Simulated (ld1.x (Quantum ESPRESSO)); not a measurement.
# An RRKJ potential for Ce, from input to tests, part 2 of 2

Aim: build the potential from the settings below, then test how well it stands in for the atom: other configurations, scattering, ghost states and the plane-wave cutoff that it needs.

ld1.x (Quantum ESPRESSO) 7.5; PBEsol, scalar-relativistic. The steps go on from the part before.

**3. Configuration tests**

Input file Ce.test.in:

```
 &input
   title='Ce', zed=58., rel=1, dft='PBESOL', iswitch=2,
   config='[Xe] 4f1 5d1 6s2 6p0'
 /
 &test
   file_pseudo='Ce.UPF', nconf=8,
   configts(1)='4f1 5d1 6s2 6p0',
   configts(2)='4f1 5d1 6s1 6p0',
   configts(3)='4f1 5d1 6s0 6p0',
   configts(4)='4f1 5d0 6s0 6p0',
   configts(5)='4f2 5d0 6s1 6p0',
   configts(6)='4f1 5d1.5 6s1.5 6p0',
   configts(7)='4f1 5d1 6s1 6p1',
   configts(8)='4f1 5d0 6s2 6p1'
 /
```

On the command line:

```sh
$ ld1.x < Ce.test.in > Ce.test.out
```

Ce.test.out, the pseudopotential blocks, each with the warnings that came before it:

```text
     Warning: n=4, l=3 expected 0 nodes, found 1
     ---------------------- Testing the pseudopotential ----------------------

     Ce
     scalar relativistic calculation

     atomic number is 58.00   valence charge is  4.00
     dft =PBESOL   lsd =0 sic =0 latt =0  beta=0.20 tr2=1.0E-14
     mesh =1255 r(mesh) = 100.94310 xmin = -7.00 dx = 0.01250

     n l     nl             e AE (Ry)        e PS (Ry)    De AE-PS (Ry)
     4 3     4F   1( 1.00)       -0.39859       -0.39859       -0.00000
     3 2     5D   1( 1.00)       -0.22586       -0.22586        0.00000
     1 0     6S   1( 2.00)       -0.27709       -0.27709        0.00000
     2 1     6P   1( 0.00)       -0.09807       -0.09807       -0.00000

     eps = 2.8E-15  iter = 12

     Etot =  -17714.199227 Ry,   -8857.099613 Ha, -241013.958600 eV
     Etotps =   -67.986837 Ry,     -33.993418 Ha,    -925.008037 eV

     Ekin =      21.817047 Ry,      10.908524 Ha,     296.836049 eV
     Encl =      -5.510421 Ry,      -2.755211 Ha,     -74.973098 eV
     Ehrt =       4.719059 Ry,       2.359529 Ha,      64.206062 eV
     Ecxc =     -66.065572 Ry,     -33.032786 Ha,    -898.867900 eV
     (Ecc =     -62.288288 Ry,     -31.144144 Ha,    -847.475331 eV)
     Epseu=     -22.946949 Ry,     -11.473475 Ha,    -312.209150 eV

     ---------------------- End of pseudopotential test ----------------------

     ---------------------- Testing the pseudopotential ----------------------

     Ce
     scalar relativistic calculation

     atomic number is 58.00   valence charge is  4.00
     dft =PBESOL   lsd =0 sic =0 latt =0  beta=0.20 tr2=1.0E-14
     mesh =1255 r(mesh) = 100.94310 xmin = -7.00 dx = 0.01250

     n l     nl             e AE (Ry)        e PS (Ry)    De AE-PS (Ry)
     4 3     4F   1( 1.00)       -0.83377       -0.83045       -0.00332
     3 2     5D   1( 1.00)       -0.63096       -0.63174        0.00078
     1 0     6S   1( 1.00)       -0.62599       -0.62721        0.00122
     2 1     6P   1( 0.00)       -0.39981       -0.40022        0.00041

     eps = 8.7E-15  iter =  9

     Etot =  -17713.750676 Ry,   -8856.875338 Ha, -241007.855756 eV
     Etotps =   -67.537817 Ry,     -33.768909 Ha,    -918.898819 eV
     dEtot_ae =       0.448551 Ry
     dEtot_ps =       0.449019 Ry,   Delta E=      -0.000469 Ry

     Ekin =      21.891075 Ry,      10.945538 Ha,     297.843251 eV
     Encl =      -3.749014 Ry,      -1.874507 Ha,     -51.007939 eV
     Ehrt =       3.272859 Ry,       1.636429 Ha,      44.529514 eV
     Ecxc =     -65.786405 Ry,     -32.893202 Ha,    -895.069633 eV
     (Ecc =     -62.288288 Ry,     -31.144144 Ha,    -847.475331 eV)
     Epseu=     -23.166333 Ry,     -11.583166 Ha,    -315.194012 eV

     ---------------------- End of pseudopotential test ----------------------

     ---------------------- Testing the pseudopotential ----------------------

     Ce
     scalar relativistic calculation

     atomic number is 58.00   valence charge is  4.00
     dft =PBESOL   lsd =0 sic =0 latt =0  beta=0.20 tr2=1.0E-14
     mesh =1255 r(mesh) = 100.94310 xmin = -7.00 dx = 0.01250

     n l     nl             e AE (Ry)        e PS (Ry)    De AE-PS (Ry)
     4 3     4F   1( 1.00)       -1.33911       -1.34327        0.00416
     3 2     5D   1( 1.00)       -1.08906       -1.09724        0.00818  !
     1 0     6S   1( 0.00)       -1.00138       -1.01029        0.00892  !
     2 1     6P   1( 0.00)       -0.72863       -0.73442        0.00579  !

     eps = 4.7E-15  iter =  7

     Etot =  -17712.939444 Ry,   -8856.469722 Ha, -240996.818376 eV
     Etotps =   -66.722207 Ry,     -33.361104 Ha,    -907.801876 eV
     dEtot_ae =       1.259783 Ry
     dEtot_ps =       1.264630 Ry,   Delta E=      -0.004846 Ry

     Ekin =      21.946999 Ry,      10.973500 Ha,     298.604137 eV
     Encl =      -1.785297 Ry,      -0.892648 Ha,     -24.290199 eV
     Ehrt =       2.039311 Ry,       1.019655 Ha,      27.746236 eV
     Ecxc =     -65.478805 Ry,     -32.739402 Ha,    -890.884520 eV
     (Ecc =     -62.288288 Ry,     -31.144144 Ha,    -847.475331 eV)
     Epseu=     -23.444416 Ry,     -11.722208 Ha,    -318.977528 eV

     ---------------------- End of pseudopotential test ----------------------

     ---------------------- Testing the pseudopotential ----------------------

     Ce
     scalar relativistic calculation

     atomic number is 58.00   valence charge is  4.00
     dft =PBESOL   lsd =0 sic =0 latt =0  beta=0.20 tr2=1.0E-14
     mesh =1255 r(mesh) = 100.94310 xmin = -7.00 dx = 0.01250

     n l     nl             e AE (Ry)        e PS (Ry)    De AE-PS (Ry)
     4 3     4F   1( 1.00)       -2.10925       -2.17972        0.07046  !
     3 2     5D   1( 0.00)       -1.73585       -1.76703        0.03118  !
     1 0     6S   1( 0.00)       -1.50786       -1.53878        0.03092  !
     2 1     6P   1( 0.00)       -1.17120       -1.19262        0.02142  !

     eps = 1.2E-19  iter =  7

     Etot =  -17711.532899 Ry,   -8855.766449 Ha, -240977.681355 eV
     Etotps =   -65.296197 Ry,     -32.648098 Ha,    -888.400013 eV
     dEtot_ae =       2.666328 Ry
     dEtot_ps =       2.690640 Ry,   Delta E=      -0.024312 Ry

     Ekin =      20.457936 Ry,      10.228968 Ha,     278.344405 eV
     Encl =       0.036072 Ry,       0.018036 Ha,       0.490780 eV
     Ehrt =       0.845194 Ry,       0.422597 Ha,      11.499450 eV
     Ecxc =     -64.740568 Ry,     -32.370284 Ha,    -880.840303 eV
     (Ecc =     -62.288288 Ry,     -31.144144 Ha,    -847.475331 eV)
     Epseu=     -21.894831 Ry,     -10.947415 Ha,    -297.894345 eV

     ---------------------- End of pseudopotential test ----------------------

     ---------------------- Testing the pseudopotential ----------------------

     Ce
     scalar relativistic calculation

     atomic number is 58.00   valence charge is  4.00
     dft =PBESOL   lsd =0 sic =0 latt =0  beta=0.20 tr2=1.0E-14
     mesh =1255 r(mesh) = 100.94310 xmin = -7.00 dx = 0.01250

     n l     nl             e AE (Ry)        e PS (Ry)    De AE-PS (Ry)
     4 3     4F   1( 2.00)       -0.46364       -0.27787       -0.18578  !
     3 2     5D   1( 0.00)       -0.54040       -0.52689       -0.01351  !
     1 0     6S   1( 1.00)       -0.58483       -0.59616        0.01133  !
     2 1     6P   1( 0.00)       -0.37682       -0.39033        0.01351  !

     eps = 4.3E-15  iter = 18

     Etot =  -17713.808153 Ry,   -8856.904077 Ha, -241008.637771 eV
     Etotps =   -67.490488 Ry,     -33.745244 Ha,    -918.254872 eV
     dEtot_ae =       0.391074 Ry
     dEtot_ps =       0.496349 Ry,   Delta E=      -0.105275 Ry

     Ekin =      35.841938 Ry,      17.920969 Ha,     487.654408 eV
     Encl =      -2.335720 Ry,      -1.167860 Ha,     -31.779095 eV
     Ehrt =       4.155968 Ry,       2.077984 Ha,      56.544826 eV
     Ecxc =     -67.018938 Ry,     -33.509469 Ha,    -911.839108 eV
     (Ecc =     -62.288288 Ry,     -31.144144 Ha,    -847.475331 eV)
     Epseu=     -38.133736 Ry,     -19.066868 Ha,    -518.835903 eV

     ---------------------- End of pseudopotential test ----------------------

     ---------------------- Testing the pseudopotential ----------------------

     Ce
     scalar relativistic calculation

     atomic number is 58.00   valence charge is  4.00
     dft =PBESOL   lsd =0 sic =0 latt =0  beta=0.20 tr2=1.0E-14
     mesh =1255 r(mesh) = 100.94310 xmin = -7.00 dx = 0.01250

     n l     nl             e AE (Ry)        e PS (Ry)    De AE-PS (Ry)
     4 3     4F   1( 1.00)       -0.33686       -0.31901       -0.01785  !
     3 2     5D   1( 1.50)       -0.18901       -0.18626       -0.00275
     1 0     6S   1( 1.50)       -0.25617       -0.25670        0.00054
     2 1     6P   1( 0.00)       -0.08656       -0.08779        0.00123

     eps = 9.4E-16  iter = 12

     Etot =  -17714.169606 Ry,   -8857.084803 Ha, -241013.555583 eV
     Etotps =   -67.956286 Ry,     -33.978143 Ha,    -924.592371 eV
     dEtot_ae =       0.029621 Ry
     dEtot_ps =       0.030551 Ry,   Delta E=      -0.000930 Ry

     Ekin =      22.254593 Ry,      11.127297 Ha,     302.789169 eV
     Encl =      -5.465196 Ry,      -2.732598 Ha,     -74.357776 eV
     Ehrt =       4.875513 Ry,       2.437756 Ha,      66.334730 eV
     Ecxc =     -66.168059 Ry,     -33.084029 Ha,    -900.262300 eV
     (Ecc =     -62.288288 Ry,     -31.144144 Ha,    -847.475331 eV)
     Epseu=     -23.453138 Ry,     -11.726569 Ha,    -319.096194 eV

     ---------------------- End of pseudopotential test ----------------------

     ---------------------- Testing the pseudopotential ----------------------

     Ce
     scalar relativistic calculation

     atomic number is 58.00   valence charge is  4.00
     dft =PBESOL   lsd =0 sic =0 latt =0  beta=0.20 tr2=1.0E-14
     mesh =1255 r(mesh) = 100.94310 xmin = -7.00 dx = 0.01250

     n l     nl             e AE (Ry)        e PS (Ry)    De AE-PS (Ry)
     4 3     4F   1( 1.00)       -0.48192       -0.48833        0.00641  !
     3 2     5D   1( 1.00)       -0.29168       -0.29471        0.00303
     1 0     6S   1( 1.00)       -0.32288       -0.32378        0.00090
     2 1     6P   1( 1.00)       -0.13730       -0.13684       -0.00047

     eps = 6.8E-16  iter = 14

     Etot =  -17714.016927 Ry,   -8857.008463 Ha, -241011.478282 eV
     Etotps =   -67.803884 Ry,     -33.901942 Ha,    -922.518840 eV
     dEtot_ae =       0.182300 Ry
     dEtot_ps =       0.182953 Ry,   Delta E=      -0.000653 Ry

     Ekin =      21.958731 Ry,      10.979366 Ha,     298.763758 eV
     Encl =      -5.205648 Ry,      -2.602824 Ha,     -70.826452 eV
     Ehrt =       4.454390 Ry,       2.227195 Ha,      60.605061 eV
     Ecxc =     -65.976423 Ry,     -32.988212 Ha,    -897.654970 eV
     (Ecc =     -62.288288 Ry,     -31.144144 Ha,    -847.475331 eV)
     Epseu=     -23.034934 Ry,     -11.517467 Ha,    -313.406237 eV

     ---------------------- End of pseudopotential test ----------------------

     ---------------------- Testing the pseudopotential ----------------------

     Ce
     scalar relativistic calculation

     atomic number is 58.00   valence charge is  4.00
     dft =PBESOL   lsd =0 sic =0 latt =0  beta=0.20 tr2=1.0E-14
     mesh =1255 r(mesh) = 100.94310 xmin = -7.00 dx = 0.01250

     n l     nl             e AE (Ry)        e PS (Ry)    De AE-PS (Ry)
     4 3     4F   1( 1.00)       -0.62318       -0.67584        0.05267  !
     3 2     5D   1( 0.00)       -0.37445       -0.38789        0.01344  !
     1 0     6S   1( 2.00)       -0.36630       -0.36823        0.00193
     2 1     6P   1( 1.00)       -0.15963       -0.15714       -0.00249

     eps = 1.5E-15  iter = 14

     Etot =  -17714.028910 Ry,   -8857.014455 Ha, -241011.641325 eV
     Etotps =   -67.809262 Ry,     -33.904631 Ha,    -922.592015 eV
     dEtot_ae =       0.170317 Ry
     dEtot_ps =       0.177574 Ry,   Delta E=      -0.007258 Ry

     Ekin =      20.834564 Ry,      10.417282 Ha,     283.468684 eV
     Encl =      -5.408310 Ry,      -2.704155 Ha,     -73.583810 eV
     Ehrt =       4.164623 Ry,       2.082311 Ha,      56.662582 eV
     Ecxc =     -65.736618 Ry,     -32.868309 Ha,    -894.392257 eV
     (Ecc =     -62.288288 Ry,     -31.144144 Ha,    -847.475331 eV)
     Epseu=     -21.663521 Ry,     -10.831760 Ha,    -294.747215 eV

     ---------------------- End of pseudopotential test ----------------------
```

Energies count from the reference configuration 4f1 5d1 6s2 6p0; the error is all-electron less pseudo.

| valence configuration | charge | ΔE all-electron (eV) | error AE − PS (meV) |
| --- | --- | --- | --- |
| 4f1 5d1 6s1 6p0 | +1 | 6.103 | -6.4 |
| 4f1 5d1 6s0 6p0 | +2 | 17.140 | -66 |
| 4f1 5d0 6s0 6p0 | +3 | 36.277 | -331 |
| 4f2 5d0 6s1 6p0 | +1 | 5.321 | -1432 |
| 4f1 5d1.5 6s1.5 6p0 | 0 | 0.403 | -13 |
| 4f1 5d1 6s1 6p1 | 0 | 2.480 | -8.9 |
| 4f1 5d0 6s2 6p1 | 0 | 2.317 | -99 |

**4. Scattering by logarithmic derivatives**

Taken from the files of the generation run. The phase is arctan(r·u′/u) with u = r·R, unwrapped, with energies in Ry. A pole is an energy at which the radial function vanishes at the test radius. The pseudo phase is shifted by a multiple of π to meet the all-electron one at the reference energy. Levels narrower than the energy grid can be missing from the poles. The last column is the largest difference on the grid between −1 and +1 Ry.

```tsv
channel	radius (bohr)	reference (Ry)	poles AE	poles PS	window around the reference with phases within 0.05 rad (Ry)	largest difference near zero (rad)
s	4.58	-0.28	0.25, 3.12	0.23, 2.21, 4.51	below 0.8	0.071
p	4.58	-0.10	-1.71, 0.81, 3.85	0.73, 2.99	-1.7 to 1.1	0.029
d	4.58	-0.23	-0.10, 1.89	-0.10, 2.30	below 0.4	0.503
f	4.58	-0.40	-0.38, 1.34, 3.64	-0.38, 1.89	below 0.2	0.769
```

Phases (rad) along the scan:

```csv
E (Ry),f AE,f PS,p AE,p PS
-2.00,1.425,1.425,1.397,-1.739
-1.52,1.406,1.406,-1.756,-1.769
-1.04,1.378,1.379,-1.818,-1.823
-0.56,1.323,1.326,-1.956,-1.960
-0.08,-1.905,-1.890,-2.968,-2.968
0.40,-2.407,-2.219,-4.535,-4.550
0.88,-4.417,-4.046,-4.733,-4.762
1.36,-4.720,-4.573,-4.852,-4.959
1.84,-4.898,-4.703,-5.114,-6.878
2.32,-6.097,-4.782,-7.167,-7.708
2.80,-7.659,-4.880,-7.686,-7.825
3.28,-7.802,-5.175,-7.792,-7.895
3.76,-7.870,-7.243,-7.845,-7.988
4.24,-7.934,-7.680,-7.888,-8.505
4.72,-8.058,-7.777,-7.936,-10.763
```

**5. Cutoff and ghost test in a Bessel basis**

A separate test, outside the generator: the pseudo-atom's Hamiltonian at the reference potential is diagonalised in spherical Bessel functions j_l(qr) that vanish at 20 bohr, with q² up to the cutoff.

All-electron valence levels (Ry): 6p -0.0981, 5d -0.2259, 4f -0.3986, 6s -0.2771. The lowest levels of each channel (Ry) by cutoff; the last column sums, over occupied levels, occupation times the distance from the level at 400 Ry. A positive value at high cutoff is not a bound level.

```csv
cutoff (Ry),p #1,d #1,f #1,s #1,Σ f·Δε (mRy)
8,-0.0980,-0.2167,0.0927,-0.2770,500.8
15,-0.0980,-0.2258,0.0927,-0.2771,491.4
30,-0.0980,-0.2259,0.0927,-0.2771,491.4
45,-0.0980,-0.2259,0.0927,-0.2771,491.4
60,-0.0980,-0.2259,0.0927,-0.2771,491.4
90,-0.0980,-0.2259,0.0862,-0.2771,484.9
140,-0.0980,-0.2259,-0.3958,-0.2771,2.9
160,-0.0980,-0.2259,-0.3979,-0.2771,0.8
200,-0.0980,-0.2259,-0.3985,-0.2771,0.2
400,-0.0980,-0.2259,-0.3987,-0.2771,0.0
```

The sum stays within 10 mRy from 140 Ry and within 1 mRy from 160 Ry. The sum leaves out empty levels, which can need more. Ghost test: no level below the all-electron spectrum of its channel (p, d, f, s tested).

**6. Outcome**

What follows sums up all 2 parts.

| quantity | value |
| --- | --- |
| cutoffs for 10 and 1 mRy, occupied levels | 140 Ry and 160 Ry |
| bound ghosts | none found |
| largest test error (AE − PS) | -1432 meV, for 4f2 5d0 6s1 6p0 |
| largest phase difference near zero energy, channels read | 0.769 rad |

In words: By total energies transferability is poor: the largest error is 1432 meV on 5.3 eV, for 4f2 5d0 6s1 6p0. It counts as very hard, with 140 Ry needed at the looser tolerance. The slowest occupied level is 4f: taken alone it needs 160 Ry to come within 1 mRy, against 12 Ry for 5d. No bound ghost shows below the valence levels. Of the channels read, f scatters worst near zero energy, by up to 0.77 rad.

Run time: the run behind this took 2.1 s on one thread of Arm Neoverse V1. The machine was shared with other jobs.
